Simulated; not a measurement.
# Hafnium, beta-Sn type under revPBE: structure, energy and stiffness, part 2 of 2

What does revPBE give for hafnium in the beta-Sn type structure? We relax it, solve it on a dense k-mesh, then scale the cell to 7 volumes from 88 to 112 % of the relaxed one and try a fit of the equation of state. Spin polarisation is left out. The k-meshes are 12×12×8 for the relaxation; 18×18×17 for the dense run; 12×12×11 for the volumes.

DFT, revPBE, plane waves (420 eV) with PAW, scalar-relativistic. The steps go on from the part before.

### 4 Volume × 0.88

input.yaml reads:

```yaml
crystal:
  lattice:
    - [-3.2361812819, 3.6754751466, 1.437971497]
    - [3.6754751466, -3.2361812819, 1.437971497]
    - [2.0554268405, 2.0554268405, -0.6334039792]
  atoms:
    - { symbol: Hf, position: [0.0201582992, 0.9798417008, 1.0] }
    - { symbol: Hf, position: [0.7298417008, 0.2701582992, 0.5] }
hamiltonian:
  xc: revpbe
  pseudopotentials:
    kind: paw
    paw:
      Hf: "pseudopotentials/Hf.paw"
basis:
  ecutwfc: 420
  fft_grid_basis: typed
kpoints:
  mp_grid: { grid: [12, 12, 11], shift: [0, 0, 0] }
magnetization:
  spin_polarized: false
scf:
  occupations: { method: fermi_dirac, width: 0.1 }
  lower_state_search: "off"
output:
  stress: true
```

What it wrote, shortened:

```text
Warning: RAYON_NUM_THREADS=2 ignored (pool sized by the plan → 2); use --threads N
[...]
Pseudopotentials: kind: paw
Pseudopotential: Hf, paw, valence charge 26, recommended cutoff 420 eV (normal), <dir>
Functional definition: revPBE
[...]
Crystal: 2 atoms, lattice volume = 42.780 Å³
Basis set: ecut = 420 eV, 809 PW (Γ)
Bands: 32, of which v1, the nominal top of the filled ones, is band 26 counted from 1 (25 counted from 0)
Symmetry: 4 space group operations
Space group: C2/c (ITA 15), of the structure as read, at distance tolerance 3.5e-5 Å
k-points: 433 of 1584
[...]
SCF iter   1: F=—  HF=-31459.792336 eV  |F-HF|=—  |Δ(HF+E_count)|=         —  Δρ=4.79e-3  dr2=7.92e-3  ethr=1.77e-3  ⟨swp⟩=5.5  Hψ=47601  notcnv=0
[...]
SCF iter   7: F=-31459.792635 eV  HF=-31459.792635 eV  |F-HF|=7.90e-9  |Δ(HF+E_count)|=   3.98e-8  Δρ=7.02e-6  dr2=1.59e-8  ethr=1.92e-10  ⟨swp⟩=6.4  Hψ=66211  notcnv=0
[...]
SCF converged after 7 iterations
Free energy (F): -31459.792635 eV
[...]
E sigma→0 (E₀):  -31459.770094 eV
Entropy (-TS):   -0.045082 eV (-22.541 meV/atom)
Fermi energy:    20.779491 eV
[...]
--- Stress (GPa, compression-positive) ---
       14.967112      -0.607118       0.002045
       -0.607118      14.967112       0.002045
        0.002045       0.002045      14.329893
  P = ⅓ Tr σ = 14.7547 GPa (147.547 kbar)
```

Wall time 7.2 s (2 threads of an x86-64 CPU, shared host); peak memory 0.69 GiB.

### 5 Volume × 0.92

Edit input.yaml of step 4 so:

```diff
@@ -2,5 +2,5 @@
   lattice:
-    - [-3.2361812819, 3.6754751466, 1.437971497]
-    - [3.6754751466, -3.2361812819, 1.437971497]
-    - [2.0554268405, 2.0554268405, -0.6334039792]
+    - [-3.2844896172, 3.7303410735, 1.4594369228]
+    - [3.7303410735, -3.2844896172, 1.4594369228]
+    - [2.0861093765, 2.0861093765, -0.6428591639]
   atoms:
```

What it wrote, shortened:

```text
Warning: RAYON_NUM_THREADS=2 ignored (pool sized by the plan → 2); use --threads N
[...]
[... 3 set-up lines as earlier in the session ...]
[...]
Crystal: 2 atoms, lattice volume = 44.725 Å³
Basis set: ecut = 420 eV, 839 PW (Γ)
Bands: 32, of which v1, the nominal top of the filled ones, is band 26 counted from 1 (25 counted from 0)
[... 2 set-up lines as earlier in the session ...]
k-points: 433 of 1584
[...]
SCF iter   1: F=—  HF=-31459.933976 eV  |F-HF|=—  |Δ(HF+E_count)|=         —  Δρ=4.43e-3  dr2=5.37e-3  ethr=1.77e-3  ⟨swp⟩=5.2  Hψ=46800  notcnv=0
[...]
SCF iter   7: F=-31459.935058 eV  HF=-31459.935058 eV  |F-HF|=9.06e-9  |Δ(HF+E_count)|=   1.04e-8  Δρ=6.75e-6  dr2=1.46e-8  ethr=1.92e-10  ⟨swp⟩=6.2  Hψ=65402  notcnv=0
[...]
SCF converged after 7 iterations
Free energy (F): -31459.935058 eV
[...]
E sigma→0 (E₀):  -31459.912144 eV
Entropy (-TS):   -0.045828 eV (-22.914 meV/atom)
Fermi energy:    19.796259 eV
[...]
--- Stress (GPa, compression-positive) ---
        9.025380      -0.321028      -0.000154
       -0.321028       9.025380      -0.000154
       -0.000154      -0.000154       8.637355
  P = ⅓ Tr σ = 8.8960 GPa (88.960 kbar)
```

Wall time 7.2 s (2 threads of an x86-64 CPU, shared host); peak memory 0.7 GiB.

### 6 Volume × 0.96

Edit input.yaml of step 5 so:

```diff
@@ -2,5 +2,5 @@
   lattice:
-    - [-3.2844896172, 3.7303410735, 1.4594369228]
-    - [3.7303410735, -3.2844896172, 1.4594369228]
-    - [2.0861093765, 2.0861093765, -0.6428591639]
+    - [-3.3314172376, 3.7836388611, 1.4802888389]
+    - [3.7836388611, -3.3314172376, 1.4802888389]
+    - [2.115914966, 2.115914966, -0.6520441072]
   atoms:
@@ -26 +26,5 @@
   stress: true
+  write_density: true
+  write_potential: true
+  elf: true
+  volumetric_format: npy
```

What it wrote, shortened:

```text
Warning: RAYON_NUM_THREADS=2 ignored (pool sized by the plan → 2); use --threads N
[...]
[... 3 set-up lines as earlier in the session ...]
[...]
Crystal: 2 atoms, lattice volume = 46.669 Å³
Basis set: ecut = 420 eV, 911 PW (Γ)
Bands: 32, of which v1, the nominal top of the filled ones, is band 26 counted from 1 (25 counted from 0)
[... 2 set-up lines as earlier in the session ...]
k-points: 433 of 1584
[...]
SCF iter   1: F=—  HF=-31460.011024 eV  |F-HF|=—  |Δ(HF+E_count)|=         —  Δρ=4.22e-3  dr2=4.55e-3  ethr=1.77e-3  ⟨swp⟩=4.6  Hψ=45841  notcnv=0
[...]
SCF iter   7: F=-31460.012531 eV  HF=-31460.012531 eV  |F-HF|=5.46e-9  |Δ(HF+E_count)|=   9.22e-9  Δρ=5.88e-6  dr2=1.26e-8  ethr=1.92e-10  ⟨swp⟩=9.7  Hψ=110887  notcnv=0
[...]
SCF converged after 7 iterations
Free energy (F): -31460.012531 eV
[...]
E sigma→0 (E₀):  -31459.989243 eV
Entropy (-TS):   -0.046575 eV (-23.288 meV/atom)
Fermi energy:    18.891329 eV
[...]
--- Stress (GPa, compression-positive) ---
        4.068099      -0.099835       0.004437
       -0.099835       4.068099       0.004437
        0.004437       0.004437       3.912729
  P = ⅓ Tr σ = 4.0163 GPa (40.163 kbar)
--- Band table (eV; the first three rows and the last of 433) ---
[...]
```

Wall time 11 s (2 threads of an x86-64 CPU, shared host); peak memory 0.71 GiB.

Axes a, b and c in the maps are those of this run's conventional cell (a, b, c = 3.029, 10.062, 3.063 Å).

Density in a lattice plane of the grid's cell (edges 10.06 and 3.06 Å, at 0.000 of the third edge), which holds Hf.

Ten even steps from ' ' (0.09 e/Å³) to '@' (29.72 e/Å³):
```
--                                            --
            ----                                
          ::@@@@::                              
            ----                                
--                                            --
@@::                                        ::@@
```
Columns run along the first of these edges and rows up along the second, over one cell in 24 and 6 even steps from the bottom left corner. Atoms in the plane (fractional): Hf at (0.98, 0.00), Hf at (0.27, 0.50).

ELF in the same plane.

Ten even steps from '0' (0.15) to '9' (0.82):
```
960210111564112444454059
101206995045444421146511
014219999136665410037973
101206995045444421146511
960210111564112444454059
991241037973001456663199
```
Columns run along the first of these edges and rows up along the second, over one cell in 24 and 6 even steps from the bottom left corner. Atoms in the plane (fractional): Hf at (0.98, 0.00), Hf at (0.27, 0.50).

Both are smooth fields of the valence electrons: close to the nuclei they are not physical.

The highest ELF values outside the cores: 0.79 between the atoms, 1.8 Å from Hf.

### 7 Volume × 1.0

Edit input.yaml of step 6 so:

```diff
@@ -2,5 +2,5 @@
   lattice:
-    - [-3.3314172376, 3.7836388611, 1.4802888389]
-    - [3.7836388611, -3.3314172376, 1.4802888389]
-    - [2.115914966, 2.115914966, -0.6520441072]
+    - [-3.3770587618, 3.8354759719, 1.5005692883]
+    - [3.8354759719, -3.3770587618, 1.5005692883]
+    - [2.1449037047, 2.1449037047, -0.6609773283]
   atoms:
@@ -26,5 +26 @@
   stress: true
-  write_density: true
-  write_potential: true
-  elf: true
-  volumetric_format: npy
```

What it wrote, shortened:

```text
Warning: RAYON_NUM_THREADS=2 ignored (pool sized by the plan → 2); use --threads N
[...]
[... 3 set-up lines as earlier in the session ...]
[...]
Crystal: 2 atoms, lattice volume = 48.614 Å³
Basis set: ecut = 420 eV, 975 PW (Γ)
Bands: 32, of which v1, the nominal top of the filled ones, is band 26 counted from 1 (25 counted from 0)
[... 2 set-up lines as earlier in the session ...]
k-points: 433 of 1584
[...]
SCF iter   1: F=—  HF=-31460.033963 eV  |F-HF|=—  |Δ(HF+E_count)|=         —  Δρ=4.08e-3  dr2=4.16e-3  ethr=1.77e-3  ⟨swp⟩=4.0  Hψ=45275  notcnv=0
[...]
SCF iter   7: F=-31460.035796 eV  HF=-31460.035796 eV  |F-HF|=4.65e-9  |Δ(HF+E_count)|=   3.24e-8  Δρ=5.71e-6  dr2=1.27e-8  ethr=1.92e-10  ⟨swp⟩=5.0  Hψ=57066  notcnv=0
[...]
SCF converged after 7 iterations
Free energy (F): -31460.035796 eV
[...]
E sigma→0 (E₀):  -31460.012101 eV
Entropy (-TS):   -0.047388 eV (-23.694 meV/atom)
Fermi energy:    18.056386 eV
[...]
--- Stress (GPa, compression-positive) ---
       -0.085775       0.066466       0.016449
        0.066466      -0.085775       0.016449
        0.016449       0.016449      -0.012872
  P = ⅓ Tr σ = -0.0615 GPa (-0.615 kbar)
```

Wall time 7.9 s (2 threads of an x86-64 CPU, shared host); peak memory 0.73 GiB.

### 8 Volume × 1.04

Edit input.yaml of step 7 so:

```diff
@@ -2,5 +2,5 @@
   lattice:
-    - [-3.3770587618, 3.8354759719, 1.5005692883]
-    - [3.8354759719, -3.3770587618, 1.5005692883]
-    - [2.1449037047, 2.1449037047, -0.6609773283]
+    - [-3.4214988417, 3.8859485491, 1.5203158855]
+    - [3.8859485491, -3.4214988417, 1.5203158855]
+    - [2.1731293587, 2.1731293587, -0.6696753959]
   atoms:
```

What it wrote, shortened:

```text
Warning: RAYON_NUM_THREADS=2 ignored (pool sized by the plan → 2); use --threads N
[...]
[... 3 set-up lines as earlier in the session ...]
[...]
Crystal: 2 atoms, lattice volume = 50.558 Å³
Basis set: ecut = 420 eV, 995 PW (Γ)
Bands: 32, of which v1, the nominal top of the filled ones, is band 26 counted from 1 (25 counted from 0)
[... 1 set-up line as earlier in the session ...]
Space group: C2/c (ITA 15), of the structure as read, at distance tolerance 3.7e-5 Å
k-points: 433 of 1584
[...]
SCF iter   1: F=—  HF=-31460.011688 eV  |F-HF|=—  |Δ(HF+E_count)|=         —  Δρ=3.96e-3  dr2=4.06e-3  ethr=1.77e-3  ⟨swp⟩=3.8  Hψ=44950  notcnv=0
[...]
SCF iter   7: F=-31460.013721 eV  HF=-31460.013721 eV  |F-HF|=6.67e-9  |Δ(HF+E_count)|=   3.97e-8  Δρ=5.95e-6  dr2=1.42e-8  ethr=1.92e-10  ⟨swp⟩=5.0  Hψ=55704  notcnv=0
[...]
SCF converged after 7 iterations
Free energy (F): -31460.013721 eV
[...]
E sigma→0 (E₀):  -31459.989566 eV
Entropy (-TS):   -0.048310 eV (-24.155 meV/atom)
Fermi energy:    17.283838 eV
[...]
--- Stress (GPa, compression-positive) ---
       -3.574702       0.190053       0.033978
        0.190053      -3.574702       0.033978
        0.033978       0.033978      -3.278455
  P = ⅓ Tr σ = -3.4760 GPa (-34.760 kbar)
```

Run time: 8.1 s. Hardware: 2 threads of an x86-64 CPU, shared host; peak memory 0.74 GiB.

### 9 Volume × 1.08

Edit input.yaml of step 8 so:

```diff
@@ -2,5 +2,5 @@
   lattice:
-    - [-3.4214988417, 3.8859485491, 1.5203158855]
-    - [3.8859485491, -3.4214988417, 1.5203158855]
-    - [2.1731293587, 2.1731293587, -0.6696753959]
+    - [-3.4648135519, 3.9351429936, 1.5395624336]
+    - [3.9351429936, -3.4648135519, 1.5395624336]
+    - [2.2006402458, 2.2006402458, -0.6781531996]
   atoms:
```

What it wrote, shortened:

```text
Warning: RAYON_NUM_THREADS=2 ignored (pool sized by the plan → 2); use --threads N
[...]
[... 3 set-up lines as earlier in the session ...]
[...]
Crystal: 2 atoms, lattice volume = 52.503 Å³
Basis set: ecut = 420 eV, 1023 PW (Γ)
Bands: 32, of which v1, the nominal top of the filled ones, is band 26 counted from 1 (25 counted from 0)
[... 2 set-up lines as earlier in the session ...]
k-points: 433 of 1584
[...]
SCF iter   1: F=—  HF=-31459.951482 eV  |F-HF|=—  |Δ(HF+E_count)|=         —  Δρ=3.83e-3  dr2=4.10e-3  ethr=1.77e-3  ⟨swp⟩=3.8  Hψ=44719  notcnv=0
[...]
SCF iter   7: F=-31459.953670 eV  HF=-31459.953670 eV  |F-HF|=1.11e-9  |Δ(HF+E_count)|=   5.76e-8  Δρ=6.49e-6  dr2=1.66e-8  ethr=1.92e-10  ⟨swp⟩=4.7  Hψ=53447  notcnv=0
[...]
SCF converged after 7 iterations
Free energy (F): -31459.953670 eV
[...]
E sigma→0 (E₀):  -31459.928970 eV
Entropy (-TS):   -0.049400 eV (-24.700 meV/atom)
Fermi energy:    16.566940 eV
[...]
--- Stress (GPa, compression-positive) ---
       -6.506100       0.280528       0.054926
        0.280528      -6.506100       0.054926
        0.054926       0.054926      -5.995437
  P = ⅓ Tr σ = -6.3359 GPa (-63.359 kbar)
```

Wall time 8.4 s (2 threads of an x86-64 CPU, shared host); peak memory 0.76 GiB.

### 10 Volume × 1.12

Edit input.yaml of step 9 so:

```diff
@@ -2,5 +2,5 @@
   lattice:
-    - [-3.4648135519, 3.9351429936, 1.5395624336]
-    - [3.9351429936, -3.4648135519, 1.5395624336]
-    - [2.2006402458, 2.2006402458, -0.6781531996]
+    - [-3.5070715404, 3.9831372724, 1.5583394358]
+    - [3.9831372724, -3.5070715404, 1.5583394358]
+    - [2.2274799672, 2.2274799672, -0.6864241758]
   atoms:
@@ -26 +26,5 @@
   stress: true
+  write_density: true
+  write_potential: true
+  elf: true
+  volumetric_format: npy
```

What it wrote, shortened:

```text
Warning: RAYON_NUM_THREADS=2 ignored (pool sized by the plan → 2); use --threads N
[...]
[... 3 set-up lines as earlier in the session ...]
[...]
Crystal: 2 atoms, lattice volume = 54.447 Å³
Basis set: ecut = 420 eV, 1071 PW (Γ)
Bands: 32, of which v1, the nominal top of the filled ones, is band 26 counted from 1 (25 counted from 0)
[... 1 set-up line as earlier in the session ...]
Space group: C2/c (ITA 15), of the structure as read, at distance tolerance 3.8e-5 Å
k-points: 433 of 1584
[...]
SCF iter   1: F=—  HF=-31459.859734 eV  |F-HF|=—  |Δ(HF+E_count)|=         —  Δρ=3.80e-3  dr2=4.86e-3  ethr=1.77e-3  ⟨swp⟩=3.8  Hψ=44665  notcnv=0
[...]
SCF iter   7: F=-31459.861817 eV  HF=-31459.861817 eV  |F-HF|=2.67e-9  |Δ(HF+E_count)|=   8.85e-8  Δρ=6.96e-6  dr2=2.47e-8  ethr=1.92e-10  ⟨swp⟩=8.7  Hψ=97513  notcnv=0
[...]
SCF converged after 7 iterations
Free energy (F): -31459.861817 eV
[...]
E sigma→0 (E₀):  -31459.836454 eV
Entropy (-TS):   -0.050724 eV (-25.362 meV/atom)
Fermi energy:    15.899653 eV
[...]
--- Stress (GPa, compression-positive) ---
       -8.966156       0.345322       0.077536
        0.345322      -8.966156       0.077536
        0.077536       0.077536      -8.254324
  P = ⅓ Tr σ = -8.7289 GPa (-87.289 kbar)
--- Band table (eV; the first three rows and the last of 433) ---
[...]
```

Run time: 11 s. Hardware: 2 threads of an x86-64 CPU, shared host; peak memory 0.76 GiB.

### 11 Energy and pressure against volume

The cell was scaled evenly, with its shape and the fractional positions fixed.

```tsv
V (Å³/atom)	E − E₀ (meV/atom)	P from the stress (GPa)	P from the fit (GPa)
21.390	121.0	14.75	14.72
22.362	50.0	8.90	8.87
23.335	11.4	4.02	3.99
24.307	0.0	-0.06	-0.10
25.279	11.3	-3.48	-3.52
26.251	41.6	-6.34	-6.38
27.224	87.8	-8.73	-8.79
```

Fit (Birch-Murnaghan, third order): V₀ = 24.282 Å³/atom, B₀ = 94 GPa, B₀′ = 3.4, largest residual 0.01 meV/atom.

### 12 Summary of results

The summary covers parts 1 to 2.

| quantity | value |
| --- | --- |
| space group (spins left aside) | C2/c (No. 15) |
| conventional cell | a = 3.070 Å, b = 10.200 Å, c = 3.105 Å, β = 90.10° |
| volume | 24.307 Å³/atom |
| shortest distance | 3.055 Å |
| gap on the mesh | none (levels filled in part) |
| relative to hcp | +200 meV/atom |
| V₀, B₀, B₀′ | 24.282 Å³/atom, 94 GPa, 3.4 |

The relaxation enlarged the cell by 3.4 % in volume. The cell has left its prototype: it ends as C2/c. What follows belongs to that structure, not to the type named at the start. The mesh has less symmetry than the lattice, which may have let the distortion in. Against the reference form of hafnium (hcp, computed apart with the same settings) it stands 200 meV/atom higher. Levels at the Fermi energy are filled in part, as in a metal. B₀ comes out at 94 GPa; letting shape and positions relax at each volume could only lower it.
